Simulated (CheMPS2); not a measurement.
# SnCl2 (SMILES [Cl][Sn][Cl]): DMRG/STO-3G, part 2 of 2

CheMPS2 1.8.12. Earlier steps stand in the parts before.

### 3 The doublet cation: the energy at DMRG/STO-3G

Contents of prepare.py:

```python
from pyscf import ao2mo, cc, dft, gto, mcscf, mp, scf
from pyscf.tools import fcidump

geom = "mol.xyz"
mol = gto.M(
    atom=geom,
    basis="sto-3g",
    charge=1,
    spin=1,
    verbose=3,
    max_memory=2000,
)
print("basis functions                = %d" % (mol.nao))
mf = scf.ROHF(mol)
mf.conv_tol = 1e-10
mf.max_cycle = 200
mf.kernel()
if not mf.converged:
    mf = mf.newton().run(mf.mo_coeff, mf.mo_occ)
print(f"reference energy               = {mf.e_tot:.10f}")
ref = scf.UHF(mol).run(mf.make_rdm1(), conv_tol=1e-10)
pt = mp.MP2(ref, frozen=28).run()
mycc = cc.CCSD(ref, frozen=28)
mycc.max_cycle = 150
mycc.kernel()
print(f"MP2 total energy               = {pt.e_tot:.10f}")
if mycc.converged:
    print(f"E(CCSD)                        = {mycc.e_tot:.10f}")
    print(f"CCSD(T) total energy           = {mycc.e_tot + mycc.ccsd_t():.10f}")
ks = dft.UKS(mol, xc="hse06").set(conv_tol=1e-9, verbose=3).run(mf.make_rdm1())
if ks.converged:
    print(f"E(HSE06)                       = {ks.e_tot:.8f}")
ks = dft.UKS(mol, xc="revpbe").set(conv_tol=1e-9, verbose=3).run(mf.make_rdm1())
if ks.converged:
    print(f"E(revPBE)                      = {ks.e_tot:.8f}")
ks = dft.UKS(mol, xc="m06l").set(conv_tol=1e-9, verbose=3).run(mf.make_rdm1())
if ks.converged:
    print("E(M06-L)                       = %.8f" % (ks.e_tot))
ks = dft.UKS(mol, xc="pbe").set(conv_tol=1e-9, verbose=3).run(mf.make_rdm1())
if ks.converged:
    print(f"E(PBE)                         = {ks.e_tot:.8f}")
occ_no, mo = mcscf.addons.make_natural_orbitals(mp.MP2(mf.to_uhf(), frozen=28).run())
mf.mo_coeff = mo
cas = mcscf.CASCI(mf, 17, 27)
h1, ecore = cas.get_h1eff()
fcidump.from_integrals("FCIDUMP", h1, cas.get_h2eff(), 17, 27, nuc=ecore, ms=1)
ci = mcscf.CASCI(mf, 17, (14, 13))
ci.fix_spin_(ss=0.75)
ci.fcisolver.conv_tol = 1e-10
ci.fcisolver.max_cycle = 200
ci.kernel()
print("exact diagonalisation          = %.10f" % (ci.e_tot))
```

Contents of chemps2.input:

```
FCIDUMP = FCIDUMP
GROUP = 0
MULTIPLICITY = 2
NELECTRONS = 27
IRREP = 0
EXCITATION = 0
SWEEP_STATES = 75, 150, 225, 300, 300
SWEEP_ENERGY_CONV = 1e-04, 1e-04, 1e-04, 1e-04, 1e-06
SWEEP_MAX_SWEEPS = 4, 3, 3, 4, 6
SWEEP_NOISE_PREFAC = 0.5, 0.05, 0.05, 0.005, 0.0
SWEEP_DVDSON_RTOL = 3e-05, 3e-05, 3e-05, 3e-05, 3e-06
NOCC = 0
NACT = 17
NVIR = 0
MOLCAS_FIEDLER = TRUE
PRINT_CORR = TRUE
TMP_FOLDER = .
```

Command:

```sh
$ python prepare.py && chemps2 --file=chemps2.input
```

Output:

```text
$ python prepare.py
basis functions                = 45
converged SCF energy = -6872.33826803216
reference energy               = -6872.3382680322
converged SCF energy = -6872.33989907954  <S^2> = 0.76117302  2S+1 = 2.011142
E(UMP2) = -6872.37438187806  E_corr = -0.0344827985205475
E(SCS-UMP2) = -6872.37577172515  E_corr = -0.035872645615766
E(UCCSD) = -6872.387180414284  E_corr = -0.04728133474704654
MP2 total energy               = -6872.3743818781
E(CCSD)                        = -6872.3871804143
UCCSD(T) correction = -0.00366561185801344
CCSD(T) total energy           = -6872.3908460261
converged SCF energy = -6874.94959851048  <S^2> = 0.75503933  2S+1 = 2.005033
E(HSE06)                       = -6874.94959851
converged SCF energy = -6875.02329414594  <S^2> = 0.7532362  2S+1 = 2.0032336
E(revPBE)                      = -6875.02329415
converged SCF energy = -6875.68674469314  <S^2> = 0.75621578  2S+1 = 2.0062062
E(M06-L)                       = -6875.68674469
converged SCF energy = -6874.52105667372  <S^2> = 0.75265718  2S+1 = 2.0026554
E(PBE)                         = -6874.52105667
E(UMP2) = -6872.37252323871  E_corr = -0.0342552065494515
E(SCS-UMP2) = -6872.3739260453  E_corr = -0.0356580131414019
CASCI E = -6872.39206077620  E(CI) = -148.892201846782  S^2 = 0.7500000
exact diagonalisation          = -6872.3920607762

$ chemps2 --file=chemps2.input

Running chemps2 version 1.8.12 () with the following options:

   FCIDUMP            = FCIDUMP
   GROUP              = c1
   MULTIPLICITY       = 2
   NELECTRONS         = 27
   IRREP              = A
   EXCITATION         = 0
   SWEEP_STATES       = [ 75 ; 150 ; 225 ; 300 ; 300 ]
   SWEEP_ENERGY_CONV  = [ 0.0001 ; 0.0001 ; 0.0001 ; 0.0001 ; 1e-06 ]
   SWEEP_MAX_SWEEPS   = [ 4 ; 3 ; 3 ; 4 ; 6 ]
   SWEEP_NOISE_PREFAC = [ 0.5 ; 0.05 ; 0.05 ; 0.005 ; 0 ]
   SWEEP_DVDSON_RTOL  = [ 3e-05 ; 3e-05 ; 3e-05 ; 3e-05 ; 3e-06 ]
   NOCC               = [ 0 ]
   NACT               = [ 17 ]
   NVIR               = [ 0 ]
   MOLCAS_2RDM        =
   MOLCAS_3RDM        =
   MOLCAS_F4RDM       =
   MOLCAS_FOCK        =
   MOLCAS_FIEDLER     = TRUE
   MOLCAS_MPS         = FALSE
   MOLCAS_STATE_AVG   = FALSE
   PRINT_CORR         = TRUE
   TMP_FOLDER         = .

CheMPS2::Hamiltonian : Reading FCIDUMP file FCIDUMP
CheMPS2::Hamiltonian : Finished reading FCIDUMP file FCIDUMP
   EdmistonRuedenberg::FiedlerGlobal : Cost function at start = 93.2152543639826
   EdmistonRuedenberg::FiedlerGlobal : Cost function at end   = 62.6310426945138
   EdmistonRuedenberg::FiedlerGlobal : Reordering = [ 2, 1, 0, 4, 3, 15, 16, 13, 14, 11, 12, 6, 5, 8, 7, 10, 9 ].

   CheMPS2: a spin-adapted implementation of DMRG for ab initio quantum chemistry

   Stats: nIt(DAVIDSON) = 19
Energy at sites (15, 16) is -6849.21932232973
   Stats: nIt(DAVIDSON) = 57
Energy at sites (14, 15) is -6865.74033336398
   Stats: nIt(DAVIDSON) = 686
Energy at sites (13, 14) is -6869.42674272595
   Stats: nIt(DAVIDSON) = 441
Energy at sites (12, 13) is -6870.42603908752
   Stats: nIt(DAVIDSON) = 175
Energy at sites (11, 12) is -6870.69846508523
   Stats: nIt(DAVIDSON) = 280
Energy at sites (10, 11) is -6870.84780378159
   Stats: nIt(DAVIDSON) = 43
Energy at sites (9, 10) is -6870.89119468553
   Stats: nIt(DAVIDSON) = 48
Energy at sites (8, 9) is -6871.19083265174
   Stats: nIt(DAVIDSON) = 19
Energy at sites (7, 8) is -6871.47639982543
   Stats: nIt(DAVIDSON) = 19
Energy at sites (6, 7) is -6871.92516911108
   Stats: nIt(DAVIDSON) = 16
Energy at sites (5, 6) is -6872.33806293714
   Stats: nIt(DAVIDSON) = 4
Energy at sites (4, 5) is -6872.33817487738
   Stats: nIt(DAVIDSON) = 3
Energy at sites (3, 4) is -6872.33817770587
   Stats: nIt(DAVIDSON) = 3
Energy at sites (2, 3) is -6872.33817657262
   Stats: nIt(DAVIDSON) = 1
Energy at sites (1, 2) is -6872.33817657262
******************************************************************
***  Information on left sweep 0 of instruction 0:
***     Elapsed wall time        = 45.2647 seconds
***     Minimum energy           = -6872.33817770587
***     Maximum discarded weight = 0
******************************************************************
   Stats: nIt(DAVIDSON) = 1
Energy at sites (0, 1) is -6872.33817657262
   Stats: nIt(DAVIDSON) = 1
Energy at sites (1, 2) is -6872.33817657262
   Stats: nIt(DAVIDSON) = 1
Energy at sites (2, 3) is -6872.33817657262
   Stats: nIt(DAVIDSON) = 3
Energy at sites (3, 4) is -6872.3381777061
   Stats: nIt(DAVIDSON) = 4
Energy at sites (4, 5) is -6872.33819188882
   Stats: nIt(DAVIDSON) = 5
Energy at sites (5, 6) is -6872.33820889559
   Stats: nIt(DAVIDSON) = 11
Energy at sites (6, 7) is -6872.34007183828
   Stats: nIt(DAVIDSON) = 8
Energy at sites (7, 8) is -6872.34110339348
   Stats: nIt(DAVIDSON) = 10
Energy at sites (8, 9) is -6872.3514344103
   Stats: nIt(DAVIDSON) = 9
Energy at sites (9, 10) is -6872.36085021672
   Stats: nIt(DAVIDSON) = 6
Energy at sites (10, 11) is -6872.36135896131
   Stats: nIt(DAVIDSON) = 6
[... 10 lines left out ...]
***     Minimum energy           = -6872.36454697352
***     Maximum discarded weight = 2.29220863261594e-08
[... 6 lines left out ...]
***     Minimum energy           = -6872.39080594902
***     Maximum discarded weight = 7.11674724895833e-05
[... 5 lines left out ...]
***     Minimum energy           = -6872.39151220203
***     Maximum discarded weight = 6.96849678884312e-05
[... 6 lines left out ...]
***     Minimum energy           = -6872.39174023571
***     Maximum discarded weight = 8.16788268960437e-05
[... 5 lines left out ...]
***     Minimum energy           = -6872.3917398599
***     Maximum discarded weight = 8.26031523261732e-05
[... 7 lines left out ...]
***     Maximum discarded weight during the last sweep     = 8.26031523261732e-05
[... 5 lines left out ...]
***     Minimum energy           = -6872.39193508639
***     Maximum discarded weight = 2.30532210021612e-07
[... 5 lines left out ...]
***     Minimum energy           = -6872.39203661202
***     Maximum discarded weight = 2.75619951038134e-06
[... 6 lines left out ...]
***     Minimum energy           = -6872.39205296883
***     Maximum discarded weight = 4.1717460766842e-06
[... 5 lines left out ...]
***     Minimum energy           = -6872.3920533972
***     Maximum discarded weight = 4.19964717879076e-06
[... 7 lines left out ...]
***     Maximum discarded weight during the last sweep     = 4.19964717879076e-06
[... 5 lines left out ...]
***     Minimum energy           = -6872.39205768386
***     Maximum discarded weight = 1.1474001502955e-07
[... 5 lines left out ...]
***     Minimum energy           = -6872.39205933636
***     Maximum discarded weight = 1.19969211341511e-07
[... 7 lines left out ...]
***     Maximum discarded weight during the last sweep     = 1.19969211341511e-07
[... 5 lines left out ...]
***     Minimum energy           = -6872.39206047173
***     Maximum discarded weight = 1.88272008883272e-08
[... 5 lines left out ...]
***     Minimum energy           = -6872.39206058052
***     Maximum discarded weight = 2.50575702307141e-08
[... 7 lines left out ...]
***     Maximum discarded weight during the last sweep     = 2.50575702307141e-08
[... 5 lines left out ...]
***     Minimum energy           = -6872.39206065094
***     Maximum discarded weight = 2.56465210537188e-08
[... 5 lines left out ...]
***     Minimum energy           = -6872.39206065203
***     Maximum discarded weight = 2.56734881296602e-08
[... 7 lines left out ...]
***     Maximum discarded weight during the last sweep     = 2.56734881296602e-08
[... 18 lines left out ...]
Spin correlation function = 4 * ( < S_i^z S_j^z > - < S_i^z > * < S_j^z > )
Hamiltonian index order is used!

   Columns 1 to 8

    0.000050   -0.000001   -0.000003    0.000002   -0.000003    0.000000   -0.000000    0.000000
   -0.000001    0.000069   -0.000002   -0.000003   -0.000000   -0.000000   -0.000000   -0.000000
   -0.000003   -0.000002    0.000056   -0.000002    0.000002   -0.000000   -0.000000    0.000000
[... 13 lines of this table left out ...]
   -0.000007    0.000003   -0.000015   -0.000004   -0.000001   -0.000015   -0.000132   -0.000545

   Columns 9 to 16

   -0.000001    0.000000   -0.000000   -0.000011   -0.000000   -0.000007   -0.000012    0.000002
   -0.000001   -0.000000   -0.000001   -0.000015    0.000000   -0.000016   -0.000011   -0.000005
    0.000000   -0.000000   -0.000002   -0.000013   -0.000002   -0.000005   -0.000000   -0.000006
[... 13 lines of this table left out ...]
   -0.000031   -0.000378    0.001064   -0.000183   -0.007754   -0.002054   -0.005753   -0.001124

   Columns 17 to 17

   -0.000007
    0.000003
   -0.000015
   -0.000004
   -0.000001
   -0.000015
   -0.000132
   -0.000545
   -0.000031
   -0.000378
    0.001064
   -0.000183
   -0.007754
   -0.002054
   -0.005753
   -0.001124
    0.024706

--------------------------------------------------------
Spin-flip correlation function = < S_i^+ S_j^- > + < S_i^- S_j^+ >
Hamiltonian index order is used!

   Columns 1 to 8

    0.000050   -0.000001   -0.000003    0.000002   -0.000003    0.000000   -0.000000    0.000000
   -0.000001    0.000069   -0.000002   -0.000003   -0.000000   -0.000000   -0.000000   -0.000000
   -0.000003   -0.000002    0.000056   -0.000002    0.000002   -0.000000   -0.000000    0.000000
[... 13 lines of this table left out ...]
   -0.000007    0.000003   -0.000015   -0.000004   -0.000001   -0.000015   -0.000132   -0.000545

   Columns 9 to 16

   -0.000001    0.000000   -0.000000   -0.000011   -0.000000   -0.000007   -0.000012    0.000002
   -0.000001   -0.000000   -0.000001   -0.000015    0.000000   -0.000016   -0.000011   -0.000005
    0.000000   -0.000000   -0.000002   -0.000013   -0.000002   -0.000005   -0.000000   -0.000006
[... 13 lines of this table left out ...]
   -0.000031   -0.000378    0.001064   -0.000183   -0.007754   -0.002054   -0.005753   -0.001124

   Columns 17 to 17

   -0.000007
    0.000003
   -0.000015
   -0.000004
   -0.000001
   -0.000015
   -0.000132
   -0.000545
   -0.000031
   -0.000378
    0.001064
   -0.000183
   -0.007754
   -0.002054
   -0.005753
   -0.001124
    0.024706

--------------------------------------------------------
Density correlation function = < n_i n_j > - < n_i > * < n_j >
Hamiltonian index order is used!

   Columns 1 to 8

    0.000074    0.000006    0.000004    0.000008    0.000003    0.000000    0.000000    0.000000
    0.000006    0.000100    0.000004    0.000006    0.000008    0.000000    0.000000    0.000000
    0.000004    0.000004    0.000088    0.000005    0.000009    0.000000    0.000000    0.000000
[... 13 lines of this table left out ...]
   -0.000038   -0.000011   -0.000058   -0.000149   -0.000038   -0.000506   -0.000552   -0.002659

   Columns 9 to 16

    0.000001    0.000001    0.000001    0.000013    0.000004   -0.000011   -0.000052   -0.000014
    0.000001   -0.000000    0.000000    0.000017    0.000000   -0.000010   -0.000041   -0.000080
    0.000001    0.000000    0.000001    0.000016    0.000004    0.000002   -0.000010   -0.000066
[... 13 lines of this table left out ...]
   -0.002577   -0.004017   -0.005005   -0.016167   -0.030825    0.000466    0.008395    0.008591

   Columns 17 to 17

   -0.000038
   -0.000011
   -0.000058
   -0.000149
   -0.000038
   -0.000506
   -0.000552
   -0.002659
   -0.002577
   -0.004017
   -0.005005
   -0.016167
   -0.030825
    0.000466
    0.008395
    0.008591
    0.045151

--------------------------------------------------------
Singlet diradical correlation function = < d_i,up d_j,down > + < d_i,down d_j,up > - < d_i,up > * < d_j,down > - < d_i,down > * < d_j,up >
Hamiltonian index order is used!

   Columns 1 to 8

   -0.000000    0.000004    0.000004    0.000003    0.000003    0.000000    0.000000    0.000000
    0.000004   -0.000000    0.000003    0.000004    0.000004    0.000000    0.000000    0.000000
    0.000004    0.000003   -0.000000    0.000004    0.000003    0.000000    0.000000    0.000000
[... 13 lines of this table left out ...]
    0.000012    0.000004    0.000030    0.000053    0.000014    0.000167    0.000246    0.001325

   Columns 9 to 16

    0.000001    0.000000    0.000000    0.000012    0.000002   -0.000002    0.000017    0.000005
    0.000001   -0.000000    0.000001    0.000016    0.000000    0.000002    0.000019    0.000032
    0.000000    0.000000    0.000002    0.000014    0.000003   -0.000005    0.000004    0.000026
[... 13 lines of this table left out ...]
    0.001059    0.002076    0.001811    0.005157    0.012567   -0.004142    0.006814    0.004581

   Columns 17 to 17

    0.000012
    0.000004
    0.000030
    0.000053
    0.000014
    0.000167
    0.000246
    0.001325
    0.001059
    0.002076
    0.001811
    0.005157
    0.012567
   -0.004142
    0.006814
    0.004581
   -0.000305

--------------------------------------------------------
Two-orbital mutual information = 0.5 * ( s1(i) + s1(j) - s2(i,j) ) * ( 1 - delta(i,j) )
Hamiltonian index order is used!

   Columns 1 to 8

    0           0.000022    0.000017    0.000028    0.000010    0.000003    0.000003    0.000009
    0.000022    0           0.000015    0.000019    0.000026    0.000002    0.000002    0.000005
    0.000017    0.000015    0           0.000017    0.000032    0.000004    0.000004    0.000002
[... 13 lines of this table left out ...]
    0.000045    0.000008    0.000102    0.000243    0.000032    0.000830    0.000836    0.003675

   Columns 9 to 16

    0.000015    0.000001    0.000001    0.000031    0.000005    0.000016    0.000067    0.000009
    0.000007    0.000010    0.000024    0.000035    0.000001    0.000011    0.000052    0.000132
    0.000002    0.000010    0.000015    0.000036    0.000008    0.000014    0.000006    0.000107
[... 13 lines of this table left out ...]
    0.001684    0.003874    0.004132    0.017976    0.046790    0.011662    0.011442    0.008332

   Columns 17 to 17

    0.000045
    0.000008
    0.000102
    0.000243
    0.000032
    0.000830
    0.000836
    0.003675
    0.001684
    0.003874
    0.004132
    0.017976
    0.046790
    0.011662
    0.011442
    0.008332
    0

--------------------------------------------------------
```

Wall time 3.1 min (1 thread of Intel Xeon 6975P-C (Granite Rapids), shared host); peak memory 0.49 GiB.

### 4 Summary of results

This closing draws on all 2 parts.

At DMRG/STO-3G, 28 core orbitals frozen:

```
                                          quantity           value
                  run 1, DMRG/STO-3G: total energy  -6872.63313 Eh
run 1, DMRG/STO-3G: T1 diagnostic of the CCSD step           0.009
                      doublet cation: total energy  -6872.39206 Eh
vertical ionisation energy (to the doublet cation)        6.560 eV
```

In words: The vertical ionisation energy comes to 6.56 eV (151 kcal/mol). In a minimal basis such a difference can be off by several eV, whatever the method. Relativity is left out (run 1, DMRG/STO-3G) although the molecule holds a heavy atom. Relativity is left out (doublet cation) although the molecule holds a heavy atom.
